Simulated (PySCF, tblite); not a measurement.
# C5H14GaNO: geometry, infrared bands and NMR shifts

Wanted: the infrared bands and NMR shifts of C5H14GaNO (`C=CCO[C@H](C)[GaH2-][NH3+]`), by calculation.

Programs: tblite 0.8.0 and PySCF 2.14.0, with density-fitted response routines of our own. Each step states its level of theory. These are calculated values for one molecule in the gas phase, unless marked as measured. Atoms are numbered from 0 throughout.

## (1) Starting geometry

22 atoms, charge 0, multiplicity 1; geometry from: force field or distance geometry start.

Bonds of the start (Å): C0–C1 1.32, C1–C2 1.47, C2–O3 1.36, O3–C4 1.37, C4–C5 1.51, C4–Ga6 1.99, Ga6–N7 1.93, C0–H8 1.09, C0–H9 1.11, C1–H10 1.10, C2–H11 1.13, C2–H12 1.12, C4–H13 1.12, C5–H14 1.12, C5–H15 1.11, C5–H16 1.11, Ga6–H17 1.60, Ga6–H18 1.62, N7–H19 1.04, N7–H20 1.05, N7–H21 1.03.

## (2) Relaxing the molecule with GFN2-xTB

What the job is given:

```
{"job": {"kind": "relax", "xc": "GFN2-xTB", "basis": "xTB"}, "charge": 0, "multiplicity": 1}
C     -3.248100     0.508300     1.988300
C     -2.235400    -0.120500     1.423700
C     -2.070500    -0.176300    -0.039800
O     -0.934500     0.382500    -0.545500
C      0.258900    -0.145600    -0.133100
C      1.118900     0.806800     0.654900
Ga     1.381800    -0.896100    -1.588200
N      3.034400     0.104200    -1.602600
H     -3.407700     0.572100     3.064100
H     -4.021200     1.015100     1.379000
H     -1.464700    -0.636500     2.021200
H     -2.052300    -1.278800    -0.287800
H     -3.012000     0.186200    -0.524600
H      0.047800    -0.990100     0.570400
H      1.945100     0.190800     1.096000
H      0.573300     1.267800     1.500400
H      1.631600     1.535400    -0.003600
H      0.718800    -0.830100    -3.042600
H      1.779400    -2.406700    -1.170100
H      3.533000     0.023500    -0.688400
H      2.757900     1.107500    -1.700200
H      3.655200    -0.200200    -2.372500
```

Started as:

```console
$ OMP_NUM_THREADS=1 python probes_run.py task.json out
```

One launch serves the whole session: the jobs run in the order shown.

What it wrote:

```text
step      E/eV     max force
  0    -705.37083    3.114
  1    -705.75669    1.872
  2    -705.87752    1.203
  3    -705.95451    0.727
  4    -706.00946    0.723
  5    -706.04821    0.507
  6    -706.07435    0.402
  7    -706.09352    0.356
  8    -706.11324    0.381
  9    -706.12787    0.377
 10    -706.13995    0.263
 11    -706.15207    0.260
 12    -706.16370    0.267
 13    -706.17316    0.349
 14    -706.18122    0.344
 15    -706.18870    0.224
 16    -706.19465    0.198
 17    -706.19899    0.188
 18    -706.20258    0.157
 19    -706.20578    0.140
 20    -706.20910    0.164
 21    -706.21329    0.195
 22    -706.21885    0.220
 23    -706.22558    0.235
 24    -706.23235    0.236
 25    -706.23854    0.180
 26    -706.24415    0.195
 27    -706.24910    0.172
 28    -706.25372    0.144
 29    -706.25796    0.170
 30    -706.26162    0.160
 31    -706.26505    0.162
 32    -706.26855    0.180
 33    -706.27221    0.170
 34    -706.27576    0.152
 35    -706.27878    0.166
 36    -706.28133    0.145
 37    -706.28374    0.120
 38    -706.28604    0.120
 39    -706.28823    0.148
 40    -706.29032    0.266
 41    -706.29300    0.191
 42    -706.29654    0.124
 43    -706.29841    0.098
 44    -706.30074    0.115
 45    -706.30317    0.130
 46    -706.30624    0.157
 47    -706.30944    0.163
 48    -706.31265    0.142
 49    -706.31583    0.133
 50    -706.31920    0.142
 51    -706.32245    0.122
 52    -706.32509    0.100
 53    -706.32715    0.097
 54    -706.32924    0.118
 55    -706.33147    0.144
 56    -706.33362    0.112
 57    -706.33558    0.091
 58    -706.33751    0.089
 59    -706.33870    0.109
 60    -706.34115    0.125
 61    -706.34322    0.117
 62    -706.34544    0.125
 63    -706.34748    0.109
 64    -706.34974    0.133
 65    -706.35250    0.139
 66    -706.35638    0.167
 67    -706.36160    0.186
 68    -706.36789    0.201
 69    -706.37469    0.225
 70    -706.38178    0.250
 71    -706.38973    0.226
 72    -706.39722    0.213
 73    -706.40682    0.188
 74    -706.41452    0.207
 75    -706.42046    0.195
 76    -706.42779    0.186
 77    -706.43608    0.205
 78    -706.44169    0.176
 79    -706.44507    0.248
 80    -706.44910    0.121
 81    -706.45304    0.178
 82    -706.45977    0.203
 83    -706.46530    0.151
 84    -706.46934    0.150
 85    -706.47369    0.165
 86    -706.48003    0.187
 87    -706.48836    0.330
 88    -706.49603    0.204
 89    -706.49886    0.403
 90    -706.50460    0.138
 91    -706.50708    0.146
 92    -706.51122    0.199
 93    -706.51534    0.178
 94    -706.51848    0.134
 95    -706.52138    0.125
 96    -706.52394    0.120
 97    -706.52712    0.173
 98    -706.53054    0.122
 99    -706.53373    0.151
100    -706.53624    0.097
101    -706.53796    0.141
102    -706.53976    0.114
103    -706.54246    0.105
104    -706.54580    0.129
105    -706.54934    0.122
106    -706.55312    0.144
107    -706.55689    0.152
108    -706.56086    0.163
109    -706.56449    0.149
110    -706.56593    0.226
111    -706.56935    0.101
112    -706.57108    0.118
113    -706.57366    0.107
114    -706.57606    0.125
115    -706.57869    0.132
116    -706.58130    0.137
117    -706.58384    0.120
118    -706.58557    0.127
119    -706.58792    0.095
120    -706.58984    0.080
121    -706.59201    0.092
122    -706.59356    0.099
123    -706.59583    0.108
124    -706.59819    0.144
125    -706.60094    0.142
126    -706.60338    0.113
127    -706.60487    0.078
128    -706.60572    0.084
129    -706.60639    0.074
130    -706.60695    0.069
131    -706.60756    0.075
132    -706.60808    0.048
133    -706.60852    0.045
134    -706.60896    0.047
135    -706.60955    0.063
136    -706.61031    0.072
137    -706.61100    0.051
138    -706.61159    0.065
139    -706.61217    0.067
140    -706.61292    0.072
141    -706.61370    0.099
142    -706.61456    0.060
143    -706.61535    0.062
144    -706.61640    0.088
145    -706.61757    0.101
146    -706.61941    0.097
147    -706.62130    0.111
148    -706.62094    0.305
149    -706.62035    0.275
150    -706.62581    0.089
151    -706.62763    0.089
152    -706.63041    0.214
153    -706.63449    0.098
154    -706.63852    0.076
155    -706.64238    0.337
156    -706.64769    0.231
157    -706.65042    0.151
158    -706.65183    0.287
159    -706.65703    0.106
160    -706.65939    0.078
161    -706.66331    0.111
162    -706.66482    0.097
163    -706.66700    0.225
164    -706.66896    0.143
165    -706.67078    0.097
166    -706.67298    0.113
167    -706.67423    0.100
168    -706.67563    0.071
169    -706.67702    0.070
170    -706.67836    0.090
171    -706.67949    0.090
172    -706.68060    0.073
173    -706.68203    0.096
174    -706.68337    0.099
175    -706.68466    0.086
176    -706.68613    0.076
177    -706.68808    0.086
178    -706.69040    0.106
179    -706.69268    0.132
180    -706.69471    0.105
181    -706.69694    0.127
182    -706.69927    0.103
183    -706.70227    0.116
184    -706.70337    0.084
185    -706.70436    0.077
186    -706.70513    0.081
187    -706.70596    0.087
188    -706.70688    0.069
189    -706.70777    0.071
190    -706.70861    0.078
191    -706.70955    0.117
192    -706.71078    0.103
193    -706.71229    0.067
194    -706.71399    0.061
195    -706.71501    0.116
196    -706.71590    0.074
197    -706.71670    0.066
198    -706.71743    0.047
199    -706.71779    0.053
200    -706.71807    0.034
201    -706.71833    0.034
202    -706.71859    0.039
203    -706.71886    0.043
204    -706.71910    0.083
205    -706.71954    0.041
206    -706.72010    0.049
207    -706.72093    0.079
208    -706.72136    0.076
209    -706.72184    0.048
210    -706.72218    0.032
211    -706.72249    0.033
212    -706.72268    0.031
213    -706.72281    0.019
214    -706.72289    0.018
215    -706.72297    0.020
216    -706.72306    0.022
217    -706.72317    0.024
218    -706.72330    0.025
219    -706.72342    0.025
220    -706.72354    0.031
221    -706.72364    0.027
222    -706.72372    0.019
223    -706.72378    0.016
224    -706.72382    0.013
225    -706.72385    0.013
226    -706.72388    0.010
227    -706.72391    0.011
228    -706.72394    0.011
229    -706.72397    0.010
230    -706.72400    0.010
```

Along the way: (not every step is listed)

```csv
step,energy from step 0 (eV),largest force (eV/Å)
0,0.0000,3.1144
1,-0.3859,1.8723
2,-0.5067,1.2031
3,-0.5837,0.7274
4,-0.6386,0.7225
5,-0.6774,0.5069
6,-0.7035,0.4024
7,-0.7227,0.3557
8,-0.7424,0.3806
29,-0.8871,0.1701
50,-0.9484,0.1418
71,-1.0189,0.2260
92,-1.1404,0.1995
113,-1.2028,0.1069
134,-1.2381,0.0467
155,-1.2716,0.3372
176,-1.3153,0.0761
197,-1.3459,0.0657
218,-1.3525,0.0247
225,-1.3530,0.0126
226,-1.3531,0.0104
227,-1.3531,0.0114
228,-1.3531,0.0114
229,-1.3531,0.0104
230,-1.3532,0.0098
```

Close pairs (by a distance rule), those that changed most:

```csv
bond,before (Å),after (Å),change (Å)
O3–Ga6,2.844,2.124,-0.720
Ga6–N7,1.932,2.241,+0.309
O3–C4,1.369,1.472,+0.104
Ga6–H18,1.617,1.541,-0.076
Ga6–H17,1.600,1.547,-0.052
C2–O3,1.363,1.413,+0.049
C5–H14,1.121,1.090,-0.031
C2–H11,1.130,1.100,-0.031
```

The next job starts from the end point, and lists it.

## (3) Harmonic vibrations with GFN2-xTB

What the job is given:

```
{"job": {"kind": "ir", "xc": "GFN2-xTB", "basis": "xTB"}, "charge": 0, "multiplicity": 1}
C     -2.513160     1.189276     0.623910
C     -2.510301     0.008412     1.210651
C     -1.700954    -1.169521     0.740803
O     -0.660056    -0.845746    -0.157471
C      0.688881    -0.651488     0.399464
C      0.737603     0.458829     1.442418
Ga     0.801767    -0.184909    -1.549225
N      2.932248     0.201508    -2.125907
H     -3.116538     2.006026     0.980498
H     -1.897012     1.380671    -0.242720
H     -3.130533    -0.196391     2.074054
H     -1.282650    -1.707254     1.603886
H     -2.371373    -1.861687     0.210833
H      0.985006    -1.598855     0.876882
H      1.756298     0.538794     1.821772
H      0.071182     0.269802     2.286095
H      0.456590     1.410527     0.989005
H      0.348013     1.256680    -1.881715
H      0.583609    -1.286004    -2.604971
H      3.500936    -0.639136    -2.051870
H      3.357287     0.927221    -1.553135
H      2.952747     0.512631    -3.094106
```

What it wrote:

```text
mode    cm-1     km/mol
  1      54.1     12.81
  2      60.8      5.35
  3      77.2      7.54
  4      97.5      1.12
  5     112.3      0.61
  6     114.9      0.78
  7     152.2      6.24
  8     182.1      6.15
  9     230.1      0.37
 10     263.7     48.73
 11     266.5      5.22
 12     290.7      0.62
 13     331.5     12.65
 14     360.9     54.66
 15     413.6    109.57
 16     455.2    110.67
 17     530.2     32.11
 18     555.1     16.04
 19     559.4     29.40
 20     605.1     70.12
 21     624.5    197.79
 22     707.0    394.20
 23     814.0     37.64
 24     894.1      8.77
 25     928.8      2.58
 26     959.4     16.76
 27     982.4     15.09
 28     989.6     13.80
 29    1018.9     12.22
 30    1045.1     64.79
 31    1088.4      7.64
 32    1109.4     24.60
 33    1181.0     11.73
 34    1206.3    259.06
 35    1237.7      7.14
 36    1277.6      2.36
 37    1312.8      5.93
 38    1326.9      6.08
 39    1396.5      1.78
 40    1398.7      1.71
 41    1441.3      1.07
 42    1487.6      3.38
 43    1493.1     35.57
 44    1495.5     29.60
 45    1495.9      6.84
 46    1695.9    194.28
 47    1715.7      6.57
 48    1753.4    562.47
 49    2820.2    106.18
 50    2870.0     31.33
 51    2888.8     47.34
 52    2969.4     72.11
 53    2984.4     27.08
 54    3003.3     42.00
 55    3047.1     43.04
 56    3071.4     23.62
 57    3124.6     49.00
 58    3365.0     38.54
 59    3387.8      6.90
 60    3392.2      9.97
```

The strongest bands and the atoms that carry them (share of the mass-weighted mode):

```csv
cm⁻¹,km/mol,atoms
414,109.6,"O3 19 %, H18 12 %, C4 11 %"
455,110.7,"H18 19 %, H17 16 %, C4 12 %"
624,197.8,"H17 38 %, H18 33 %"
707,394.2,"H17 50 %, H18 44 %"
1206,259.1,"H19 28 %, H21 28 %, H20 28 %, N7 15 %"
1696,194.3,"H17 85 %, H18 14 %"
1753,562.5,"H18 85 %, H17 14 %"
2820,106.2,H13 93 %
```

## (4) Shielding tensors: PBE0/pcSseg-1

Settings changed since step 3:

```diff
@@ -1,2 +1,2 @@
-{"job": {"kind": "ir", "xc": "GFN2-xTB", "basis": "xTB"}, "charge": 0, "multiplicity": 1}
+{"job": {"kind": "nmr", "xc": "PBE0", "basis": "pcSseg-1"}, "charge": 0, "multiplicity": 1}
 C     -2.513160     1.189276     0.623910
```

Method: GIAO PBE0/pcSseg-1 NMR shielding, non-relativistic, gas phase.

What it wrote:

```text
coarse grid: 78224 points
cycle   1  E = -2252.7064539668  dE =  1.396e-01  |g| = 1.090e+00  |ddm| = 4.098e+00
cycle   2  E = -2252.6106862771  dE =  9.577e-02  |g| = 1.327e+00  |ddm| = 1.574e+00
cycle   3  E = -2252.8383843945  dE = -2.277e-01  |g| = 1.933e-01  |ddm| = 1.075e+00
cycle   4  E = -2252.8442829366  dE = -5.899e-03  |g| = 7.398e-02  |ddm| = 1.729e-01
cycle   5  E = -2252.8451056116  dE = -8.227e-04  |g| = 1.366e-02  |ddm| = 6.181e-02
cycle   6  E = -2252.8451397199  dE = -3.411e-05  |g| = 3.873e-03  |ddm| = 1.435e-02
cycle   7  E = -2252.8451432316  dE = -3.512e-06  |g| = 1.099e-03  |ddm| = 4.097e-03
final grid: 166744 points
cycle   8  E = -2252.8451480499  dE =  3.482e-07  |g| = 1.754e-03  |ddm| = 3.355e-03
cycle   9  E = -2252.8451466000  dE =  1.450e-06  |g| = 2.961e-03  |ddm| = 3.831e-03
cycle  10  E = -2252.8451488420  dE = -2.242e-06  |g| = 1.414e-04  |ddm| = 2.343e-03
cycle  11  E = -2252.8451488468  dE = -4.797e-09  |g| = 3.346e-05  |ddm| = 1.696e-04
cycle  12  E = -2252.8451488470  dE = -1.842e-10  |g| = 6.613e-06  |ddm| = 2.676e-05
converged SCF energy = -2252.8451488470

GIAO shielding tensors (ppm)
atom      isotropic    diamagn.    paramagn.     s11        s22        s33       span
  0 C       64.782     255.952    -191.170    -51.290     68.899    176.737    228.028
  1 C       40.502     260.238    -219.736    -77.601     50.885    148.223    225.824
  2 C      110.137     242.358    -132.221     76.139     99.848    154.424     78.285
  3 O      303.110     407.054    -103.944    279.209    299.361    330.761     51.551
  4 C      108.195     252.774    -144.579     74.584     80.923    169.077     94.493
  5 C      161.129     250.735     -89.606    148.658    160.288    174.440     25.782
  6 Ga    1580.863    2640.316   -1059.453   1393.644   1560.349   1788.596    394.952
  7 N      235.423     316.183     -80.760    226.691    234.504    245.072     18.382
  8 H       26.217      28.660      -2.444     23.788     25.717     29.144      5.356
  9 H       25.517      33.944      -8.427     22.477     24.241     29.834      7.357
 10 H       25.523      29.857      -4.334     23.712     25.854     27.004      3.292
 11 H       28.054      31.522      -3.469     24.118     26.579     33.464      9.346
 12 H       26.898      29.395      -2.497     22.244     25.631     32.817     10.573
 13 H       28.118      34.253      -6.135     24.095     28.161     32.098      8.002
 14 H       30.595      31.578      -0.983     26.405     28.259     37.121     10.716
 15 H       29.878      32.942      -3.065     25.661     29.087     34.886      9.225
 16 H       30.019      33.577      -3.558     27.070     29.003     33.985      6.914
 17 H       27.563      31.772      -4.209     20.335     24.875     37.478     17.143
 18 H       27.615      31.304      -3.690     20.265     24.013     38.567     18.302
 19 H       30.100      28.630       1.469     23.917     26.467     39.915     15.999
 20 H       30.067      29.807       0.260     23.559     27.194     39.448     15.888
 21 H       30.183      27.783       2.400     23.965     26.122     40.461     16.496
```

Run time: 67 s. Hardware: 1 thread of Arm Neoverse V1, shared host; peak memory 1 GiB.

Shifts follow as δ = σ(reference) − σ, with reference shieldings (ppm) from runs at the same level and on the same kind of geometry: ¹H TMS 31.72, ¹³C TMS 186.9, ¹⁵N NH3 267.7, ¹⁷O H2O 336.1. The references are single molecules in the gas phase, so shifts against H2O, NH3, PH3, H3PO4 or CFCl3 are not on the usual liquid scales and can be off by tens of ppm. Atoms listed in one row are averaged.

```csv
atoms,environment,σ (ppm),δ (ppm)
C1,alkene CH,40.5,146.4
C0,terminal =CH2 carbon,64.8,122.1
C4,sp3 CH bonded to Ga and O,108.2,78.7
C2,allylic sp3 CH2 bonded to O,110.1,76.8
C5,methyl carbon,161.1,25.8
H9,hydrogen on a terminal =CH2 carbon,25.52,6.20
H10,hydrogen on an alkene CH,25.52,6.19
H8,hydrogen on a terminal =CH2 carbon,26.22,5.50
H12,hydrogen on an allylic sp3 CH2 bonded to O,26.90,4.82
H17,,27.56,4.15
H18,,27.61,4.10
H11,hydrogen on an allylic sp3 CH2 bonded to O,28.05,3.66
H13,hydrogen on an sp3 CH bonded to Ga and O,28.12,3.60
"H19, H20, H21",hydrogen on a donor nitrogen of a Lewis adduct,30.12,1.60
"H14, H15, H16",hydrogen on a methyl carbon,30.16,1.55
O3,,303.1,33.0
Ga6,,1581,–
N7,donor nitrogen of a Lewis adduct,235.4,32.3
```

The run also stored atomic charges by several schemes (e):

```csv
atoms,Mulliken,IAO,Hirshfeld,ESP fit
C0,-0.14,-0.32,-0.10,-0.54
C1,-0.31,-0.16,-0.05,0.07
C2,0.16,-0.06,0.01,-0.14
O3,-0.61,-0.36,-0.11,-0.17
C4,-0.34,-0.21,-0.09,-0.25
C5,-0.21,-0.42,-0.14,-0.07
Ga6,0.61,0.40,0.25,0.48
N7,-0.48,-0.60,-0.18,-0.64
```

Mayer bond orders: C0–C1 1.99, C1–C2 1.02, C2–O3 0.91, O3–C4 0.75, C4–C5 1.04, C4–Ga6 0.64, Ga6–N7 0.27.

## (5) What came out

| quantity | value |
| --- | --- |
| strongest single infrared mode (GFN2-xTB) | 1753 cm⁻¹, 562 km/mol |
| zero-point energy (GFN2-xTB) | 109.7 kcal/mol |
| ¹³C shifts against TMS (PBE0/pcSseg-1) | 146.4, 122.1, 78.7, 76.8, 25.8 ppm |
| ¹H shifts against TMS (PBE0/pcSseg-1, means over atoms taken as alike) | 6.20, 6.19, 5.50, 4.82, 4.15, 4.10, 3.66, 3.60, 1.60, 1.55 ppm |
| ¹⁷O shifts against H2O (PBE0/pcSseg-1) | 33.0 ppm |
| ¹⁵N shifts against NH3 (PBE0/pcSseg-1) | 32.3 ppm |
| shieldings of Ga (PBE0/pcSseg-1) | Ga6 1580.9 ppm |

**Reading.** The optimisation took 230 steps and gained 1.353 eV; among the close pairs (by a distance rule), O3–Ga6 changed most, from 2.844 to 2.124 Å. No mode is imaginary among the 60: a minimum at this level. The strongest single mode, at 1753 cm⁻¹, moves mainly H18. Unscaled tight-binding wavenumbers are off by several per cent, some by more. Its intensities can rank the bands wrongly. The most deshielded carbon is C1 (alkene CH), at 146.4 ppm: the olefinic region. At PBE0/pcSseg-1: The largest span, 395 ppm, is at Ga6, where the paramagnetic term is -1059 ppm. Spin-orbit coupling is left out, which matters for shieldings and couplings at and beside the heavy atoms.
